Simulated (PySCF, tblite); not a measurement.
# C6H12AlN: geometry, infrared bands and NMR shifts

Wanted: the infrared bands and NMR shifts of C6H12AlN (`[AlH3-][N+]#CCC1CCC1`), by calculation.

Computed with tblite 0.8.0 and PySCF 2.14.0, with density-fitted response routines of our own, on a single molecule in the gas phase. Atoms count from 0, in the outputs and in this text.

**1. The molecule as given**

20 atoms, charge 0, multiplicity 1; geometry from: force field or distance geometry start.

Bonds of the start (Å): Al0–N1 1.89, N1–C2 1.15, C2–C3 1.48, C3–C4 1.49, C4–C5 1.50, C5–C6 1.52, C6–C7 1.50, C7–C4 1.52, Al0–H8 1.58, Al0–H9 1.60, Al0–H10 1.60, C3–H11 1.12, C3–H12 1.12, C4–H13 1.12, C5–H14 1.11, C5–H15 1.11, C6–H16 1.12, C6–H17 1.09, C7–H18 1.12, C7–H19 1.11.

**2. Geometry optimisation with GFN2-xTB**

What the job is given:

```
{"job": {"kind": "relax", "xc": "GFN2-xTB", "basis": "xTB"}, "charge": 0, "multiplicity": 1}
Al     3.635200    -0.022500     0.456000
N      1.903000    -0.587100    -0.060700
C      0.864500    -0.949300    -0.379300
C     -0.468000    -1.400100    -0.829000
C     -1.556200    -0.429700    -0.516700
C     -1.691700    -0.134900     0.945200
C     -1.422900     1.322300     0.613700
C     -1.257800     1.021600    -0.849600
H      3.496500     0.808200     1.789200
H      4.267600     0.925800    -0.663200
H      4.633600    -1.263400     0.586900
H     -0.483400    -1.557600    -1.935700
H     -0.651800    -2.401100    -0.368800
H     -2.497000    -0.788900    -1.007000
H     -2.729800    -0.241400     1.325100
H     -0.924200    -0.558500     1.627200
H     -2.311200     1.957500     0.872500
H     -0.509100     1.695200     1.086000
H     -2.077200     1.465800    -1.465000
H     -0.225500     1.148500    -1.230000
```

Started as:

```bash
$ OMP_NUM_THREADS=1 python probes_run.py task.json out
```

The driver reads the jobs from task.json and runs them one after another.

What it wrote:

```text
step      E/eV     max force
  0    -623.45541    2.651
  1    -623.75557    2.845
  2    -623.78646    5.948
  3    -623.99813    0.834
  4    -624.05631    0.866
  5    -624.10846    0.621
  6    -624.12393    0.319
  7    -624.13916    0.312
  8    -624.14845    0.319
  9    -624.15594    0.191
 10    -624.16165    0.197
 11    -624.16885    0.273
 12    -624.17677    0.335
 13    -624.18467    0.213
 14    -624.19133    0.183
 15    -624.19665    0.180
 16    -624.20013    0.185
 17    -624.20201    0.120
 18    -624.20329    0.097
 19    -624.20448    0.106
 20    -624.20545    0.108
 21    -624.20600    0.049
 22    -624.20629    0.036
 23    -624.20657    0.055
 24    -624.20691    0.078
 25    -624.20727    0.065
 26    -624.20759    0.041
 27    -624.20789    0.062
 28    -624.20822    0.073
 29    -624.20864    0.062
 30    -624.20919    0.060
 31    -624.20986    0.064
 32    -624.21055    0.065
 33    -624.21115    0.069
 34    -624.21169    0.054
 35    -624.21224    0.065
 36    -624.21286    0.059
 37    -624.21350    0.076
 38    -624.21407    0.076
 39    -624.21452    0.047
 40    -624.21488    0.049
 41    -624.21516    0.040
 42    -624.21539    0.044
 43    -624.21558    0.033
 44    -624.21574    0.025
 45    -624.21588    0.032
 46    -624.21600    0.036
 47    -624.21612    0.030
 48    -624.21625    0.028
 49    -624.21639    0.029
 50    -624.21654    0.040
 51    -624.21669    0.038
 52    -624.21685    0.028
 53    -624.21706    0.056
 54    -624.21733    0.076
 55    -624.21766    0.074
 56    -624.21798    0.067
 57    -624.21828    0.042
 58    -624.21861    0.061
 59    -624.21901    0.081
 60    -624.21943    0.069
 61    -624.21979    0.047
 62    -624.22010    0.053
 63    -624.22048    0.075
 64    -624.22104    0.116
 65    -624.22175    0.071
 66    -624.22226    0.161
 67    -624.22276    0.065
 68    -624.22308    0.062
 69    -624.22377    0.059
 70    -624.22433    0.069
 71    -624.22517    0.055
 72    -624.22566    0.045
 73    -624.22599    0.042
 74    -624.22626    0.034
 75    -624.22657    0.036
 76    -624.22684    0.033
 77    -624.22705    0.056
 78    -624.22724    0.031
 79    -624.22746    0.027
 80    -624.22773    0.036
 81    -624.22787    0.031
 82    -624.22814    0.037
 83    -624.22845    0.041
 84    -624.22890    0.044
 85    -624.22938    0.056
 86    -624.22991    0.058
 87    -624.23055    0.117
 88    -624.23141    0.081
 89    -624.23268    0.139
 90    -624.23452    0.118
 91    -624.23702    0.125
 92    -624.24000    0.185
 93    -624.24380    0.209
 94    -624.24683    0.317
 95    -624.25090    0.157
 96    -624.25391    0.129
 97    -624.25745    0.123
 98    -624.25905    0.218
 99    -624.26253    0.289
100    -624.26664    0.222
101    -624.27028    0.150
102    -624.27177    0.183
103    -624.27505    0.113
104    -624.27696    0.089
105    -624.27932    0.112
106    -624.28143    0.108
107    -624.28357    0.113
108    -624.28543    0.095
109    -624.28672    0.091
110    -624.28801    0.069
111    -624.28890    0.045
112    -624.28940    0.041
113    -624.28969    0.039
114    -624.28996    0.037
115    -624.29024    0.043
116    -624.29043    0.035
117    -624.29055    0.026
118    -624.29064    0.019
119    -624.29073    0.018
120    -624.29081    0.019
121    -624.29086    0.015
122    -624.29089    0.012
123    -624.29092    0.011
124    -624.29095    0.012
125    -624.29100    0.013
126    -624.29104    0.013
127    -624.29109    0.013
128    -624.29113    0.013
129    -624.29119    0.018
130    -624.29127    0.021
131    -624.29139    0.028
132    -624.29157    0.040
133    -624.29191    0.049
134    -624.29258    0.066
135    -624.29383    0.110
136    -624.29552    0.141
137    -624.29846    0.171
138    -624.30319    0.183
139    -624.30466    0.202
140    -624.30922    0.185
141    -624.31238    0.133
142    -624.31579    0.103
143    -624.31777    0.128
144    -624.31966    0.171
145    -624.32161    0.075
146    -624.32223    0.100
147    -624.32276    0.048
148    -624.32316    0.044
149    -624.32333    0.045
150    -624.32351    0.057
151    -624.32377    0.027
152    -624.32386    0.035
153    -624.32400    0.030
154    -624.32409    0.031
155    -624.32419    0.017
156    -624.32429    0.032
157    -624.32440    0.050
158    -624.32452    0.058
159    -624.32462    0.050
160    -624.32470    0.027
161    -624.32479    0.021
162    -624.32488    0.035
163    -624.32499    0.053
164    -624.32510    0.054
165    -624.32519    0.042
166    -624.32528    0.025
167    -624.32539    0.024
168    -624.32553    0.028
169    -624.32574    0.045
170    -624.32600    0.054
171    -624.32626    0.048
172    -624.32651    0.033
173    -624.32675    0.030
174    -624.32700    0.028
175    -624.32720    0.022
176    -624.32733    0.021
177    -624.32744    0.024
178    -624.32757    0.035
179    -624.32774    0.044
180    -624.32789    0.040
181    -624.32802    0.026
182    -624.32814    0.025
183    -624.32829    0.028
184    -624.32847    0.039
185    -624.32866    0.041
186    -624.32884    0.035
187    -624.32901    0.032
188    -624.32916    0.026
189    -624.32925    0.026
190    -624.32929    0.015
191    -624.32930    0.010
192    -624.32932    0.007
```

Relaxation path: (not every step is listed)

```csv
step,energy from step 0 (eV),largest force (eV/Å)
0,0.0000,2.6509
1,-0.3002,2.8450
2,-0.3311,5.9476
3,-0.5427,0.8337
4,-0.6009,0.8656
5,-0.6531,0.6213
6,-0.6685,0.3195
7,-0.6837,0.3118
8,-0.6930,0.3192
25,-0.7519,0.0645
42,-0.7600,0.0441
59,-0.7636,0.0810
76,-0.7714,0.0326
93,-0.7884,0.2091
110,-0.8326,0.0694
127,-0.8357,0.0132
144,-0.8642,0.1713
161,-0.8694,0.0214
178,-0.8722,0.0351
187,-0.8736,0.0324
188,-0.8737,0.0264
189,-0.8738,0.0263
190,-0.8739,0.0146
191,-0.8739,0.0102
192,-0.8739,0.0075
```

Distances of close pairs at the start and the end, largest changes first:

```csv
bond,before (Å),after (Å),change (Å)
Al0–N1,1.894,1.991,+0.097
C2–C3,1.477,1.425,-0.051
C3–C4,1.491,1.538,+0.047
C4–C5,1.497,1.539,+0.042
Al0–H10,1.598,1.558,-0.040
C6–H16,1.122,1.087,-0.036
C6–C7,1.503,1.536,+0.033
C7–H18,1.117,1.088,-0.029
```

The end geometry stands in the next job.

**3. Infrared spectrum with GFN2-xTB**

What the job is given:

```
{"job": {"kind": "ir", "xc": "GFN2-xTB", "basis": "xTB"}, "charge": 0, "multiplicity": 1}
Al     2.942775     0.320050     0.702859
N      1.872111    -1.106902    -0.180855
C      0.799579    -1.350787    -0.508789
C     -0.541809    -1.625452    -0.905035
C     -1.461237    -0.458164    -0.508397
C     -1.351596    -0.021622     0.963788
C     -0.738402     1.315717     0.520954
C     -0.967914     0.932044    -0.949031
H      2.152276     0.296392     2.069388
H      2.566387     1.473233    -0.308490
H      4.397448    -0.236976     0.676561
H     -0.564654    -1.773785    -1.988983
H     -0.870762    -2.548298    -0.417585
H     -2.473520    -0.705931    -0.834252
H     -2.314935     0.074497     1.460772
H     -0.698850    -0.638395     1.578896
H     -1.271756     2.200790     0.857163
H      0.317094     1.412740     0.779799
H     -1.730097     1.524310    -1.451392
H     -0.067287     0.927217    -1.560406
```

What it wrote:

```text
mode    cm-1     km/mol
  1      46.5      0.14
  2      75.7      0.79
  3      96.5      1.22
  4     101.1      0.12
  5     158.3      0.62
  6     202.1      0.07
  7     318.5      2.41
  8     319.5      4.62
  9     348.5     10.86
 10     362.6      0.44
 11     376.7     17.09
 12     388.1     19.11
 13     583.7      1.74
 14     730.2      1.02
 15     747.1    732.69
 16     782.3    162.05
 17     783.7    346.34
 18     787.5    302.29
 19     805.4      3.11
 20     873.5     14.06
 21     889.0      2.00
 22     991.5      3.18
 23    1000.6      1.13
 24    1032.6      1.71
 25    1047.9      1.04
 26    1060.7      0.58
 27    1094.2      0.80
 28    1134.2      1.85
 29    1140.2      0.43
 30    1180.0      5.40
 31    1182.5      0.13
 32    1238.2      0.66
 33    1245.2     25.98
 34    1252.1      0.12
 35    1263.9      0.69
 36    1264.8      0.00
 37    1320.0      2.91
 38    1395.2     15.96
 39    1458.8      2.44
 40    1468.4      3.96
 41    1483.2      1.59
 42    1618.1    468.14
 43    1630.1    168.63
 44    1726.3    369.62
 45    2361.7    280.05
 46    2949.1      2.22
 47    2957.2      6.60
 48    2962.9     27.73
 49    2975.8      4.19
 50    3006.9      4.86
 51    3009.4     48.02
 52    3016.9     10.78
 53    3018.6     53.42
 54    3033.8     57.27
```

The strongest bands and the atoms that carry them (share of the mass-weighted mode):

```csv
cm⁻¹,km/mol,atoms
747,732.7,"H9 33 %, H8 33 %, H10 23 %"
782,162.1,"H16 18 %, H17 17 %, H8 15 %"
784,346.3,"H8 44 %, H9 17 %"
788,302.3,"H10 49 %, H9 38 %"
1618,468.1,"H9 57 %, H8 38 %"
1630,168.6,"H8 58 %, H9 40 %"
1726,369.6,H10 96 %
2362,280.1,"C2 60 %, N1 39 %"
```

**4. NMR shieldings: PBE0/pcSseg-1**

The job, as its differences from that of step 3:

```diff
@@ -1,2 +1,2 @@
-{"job": {"kind": "ir", "xc": "GFN2-xTB", "basis": "xTB"}, "charge": 0, "multiplicity": 1}
+{"job": {"kind": "nmr", "xc": "PBE0", "basis": "pcSseg-1"}, "charge": 0, "multiplicity": 1}
 Al     2.942775     0.320050     0.702859
```

Level: GIAO PBE0/pcSseg-1 NMR shielding, non-relativistic, gas phase.

What it wrote:

```text
coarse grid: 16648 points
cycle   1  E = -532.3601346988  dE =  8.637e-01  |g| = 4.810e-01  |ddm| = 3.981e+00
cycle   2  E = -532.2415364349  dE =  1.186e-01  |g| = 9.127e-01  |ddm| = 1.033e+00
cycle   3  E = -532.4201538809  dE = -1.786e-01  |g| = 1.593e-01  |ddm| = 5.963e-01
cycle   4  E = -532.4252945265  dE = -5.141e-03  |g| = 5.549e-02  |ddm| = 1.492e-01
cycle   5  E = -532.4260003446  dE = -7.058e-04  |g| = 7.834e-03  |ddm| = 4.881e-02
cycle   6  E = -532.4260121735  dE = -1.183e-05  |g| = 2.970e-03  |ddm| = 8.746e-03
cycle   7  E = -532.4260142045  dE = -2.031e-06  |g| = 3.576e-04  |ddm| = 2.325e-03
final grid: 154600 points
cycle   8  E = -532.4737118420  dE = -5.414e-05  |g| = 7.935e-03  |ddm| = 4.717e-02
cycle   9  E = -532.4737049186  dE =  6.923e-06  |g| = 9.634e-03  |ddm| = 1.543e-02
cycle  10  E = -532.4737281401  dE = -2.322e-05  |g| = 9.283e-04  |ddm| = 8.650e-03
cycle  11  E = -532.4737282613  dE = -1.211e-07  |g| = 5.511e-04  |ddm| = 9.010e-04
cycle  12  E = -532.4737283201  dE = -5.880e-08  |g| = 1.447e-04  |ddm| = 3.606e-04
cycle  13  E = -532.4737283247  dE = -4.658e-09  |g| = 3.268e-05  |ddm| = 1.188e-04
cycle  14  E = -532.4737283250  dE = -2.418e-10  |g| = 4.847e-06  |ddm| = 3.306e-05
converged SCF energy = -532.4737283250

GIAO shielding tensors (ppm)
atom      isotropic    diamagn.    paramagn.     s11        s22        s33       span
  0 Al     435.314     795.756    -360.442    425.000    431.574    449.370     24.370
  1 N       26.096     337.114    -311.018   -126.564   -121.877    326.729    453.292
  2 C       48.172     269.944    -221.772    -70.516    -53.813    268.846    339.361
  3 C      161.962     249.505     -87.543    148.698    161.770    175.419     26.721
  4 C      155.421     255.181     -99.760    144.560    155.588    166.115     21.555
  5 C      161.503     251.762     -90.258    146.141    156.109    182.261     36.120
  6 C      170.669     249.733     -79.064    161.805    165.007    185.196     23.391
  7 C      161.513     251.691     -90.178    146.279    155.988    182.273     35.994
  8 H       27.255      30.357      -3.103     24.253     27.554     29.957      5.703
  9 H       27.251      30.395      -3.143     24.219     27.667     29.868      5.649
 10 H       27.932      29.039      -1.107     24.742     26.089     32.966      8.223
 11 H       29.147      28.304       0.843     24.118     27.245     36.077     11.959
 12 H       29.161      28.297       0.864     24.151     27.243     36.090     11.939
 13 H       29.150      32.275      -3.125     24.532     28.138     34.780     10.248
 14 H       29.111      31.139      -2.028     25.836     26.505     34.990      9.155
 15 H       29.700      32.947      -3.247     26.638     28.299     34.163      7.525
 16 H       29.618      30.702      -1.085     26.159     26.516     36.177     10.019
 17 H       28.149      32.389      -4.240     23.849     26.778     33.819      9.970
 18 H       29.116      31.150      -2.033     25.854     26.493     35.001      9.147
 19 H       29.677      32.976      -3.299     26.612     28.318     34.101      7.489
```

It took 35 s on 1 thread of Intel Xeon 6975P-C, shared host; peak memory 0.9 GiB.

The references, computed at this level on geometries of the same kind, shield at (ppm): 1H TMS 31.72, 13C TMS 186.9, 15N NH3 267.7, 27Al AlH4- 490.0. Their shielding less the atom's gives the shift. The references are single molecules in the gas phase, so shifts against H2O, NH3, PH3, H3PO4 or CFCl3 are not on the usual liquid scales and can be off by tens of ppm. Shifts against hydride references such as AlH4− lie on their own scale. Atoms listed in one row are averaged.

```csv
atoms,environment,σ (ppm),δ (ppm)
C2,nitrilium-type carbon,48.2,138.8
C4,sp3 CH in a ring,155.4,31.5
"C5, C7",sp3 CH2 in a ring,161.5,25.4
C3,sp3 CH2 α to a nitrile,162.0,25.0
C6,sp3 CH2 in a ring,170.7,16.3
"H8, H9, H10",hydrogen on an aluminium bonded to N,27.48,4.24
H17,hydrogen on an sp3 CH2 in a ring,28.15,3.57
"H14, H18",hydrogen on an sp3 CH2 in a ring,29.11,2.60
H13,hydrogen on an sp3 CH in a ring,29.15,2.57
"H11, H12",hydrogen on an sp3 CH2 α to a nitrile,29.15,2.56
H16,hydrogen on an sp3 CH2 in a ring,29.62,2.10
"H15, H19",hydrogen on an sp3 CH2 in a ring,29.69,2.03
Al0,"aluminium bonded to N, 3 H",435.3,54.7
N1,donor nitrogen of a Lewis adduct,26.1,241.6
```

The run also stored atomic charges by several schemes (e):

```csv
atoms,Mulliken,IAO,Hirshfeld,ESP fit
Al0,0.65,0.42,0.29,0.72
N1,-0.46,-0.19,-0.09,-0.37
C2,0.30,0.27,0.20,0.55
C3,-0.08,-0.30,-0.03,-0.67
C4,-0.37,-0.10,-0.01,0.42
"C5, C7",-0.16,-0.27,-0.07,-0.48
C6,-0.24,-0.25,-0.07,0.33
```

Mayer bond orders: Al0–N1 0.36, N1–C2 2.64, C2–C3 1.04, C3–C4 0.99, C4–C5 0.99, C5–C6 1.05, C6–C7 1.05, C7–C4 0.99.

Ring of atoms C4, C5, C6, C7: NICS(0) 1.4, NICS(1) 0.4, NICS(1)zz 2.3 ppm (means of both faces).

**5. What came out**

| quantity | value |
| --- | --- |
| strongest single infrared mode (GFN2-xTB) | 747 cm⁻¹, 733 km/mol |
| zero-point energy (GFN2-xTB) | 97.6 kcal/mol |
| 13C shifts against TMS (PBE0/pcSseg-1, means over atoms taken as alike) | 138.8, 31.5, 25.4, 25.0, 16.3 ppm |
| 1H shifts against TMS (PBE0/pcSseg-1, means over atoms taken as alike) | 4.24, 3.57, 2.60, 2.57, 2.56, 2.10, 2.03 ppm |
| 27Al shifts against AlH4- (PBE0/pcSseg-1) | 54.7 ppm |
| 15N shifts against NH3 (PBE0/pcSseg-1) | 241.6 ppm |

**Reading.** Relaxing lowered the energy by 0.874 eV in 192 steps; the close pair that moved most is Al0–N1, from 1.894 to 1.991 Å. No mode is imaginary among the 54: a minimum at this level. The strongest single mode, at 747 cm⁻¹, is carried by H9, H8, H10. Unscaled tight-binding wavenumbers are off by several per cent, some by more. Its intensities can rank the bands wrongly. At PBE0/pcSseg-1: The largest span, 453 ppm, is at N1, where the paramagnetic term is -311 ppm.
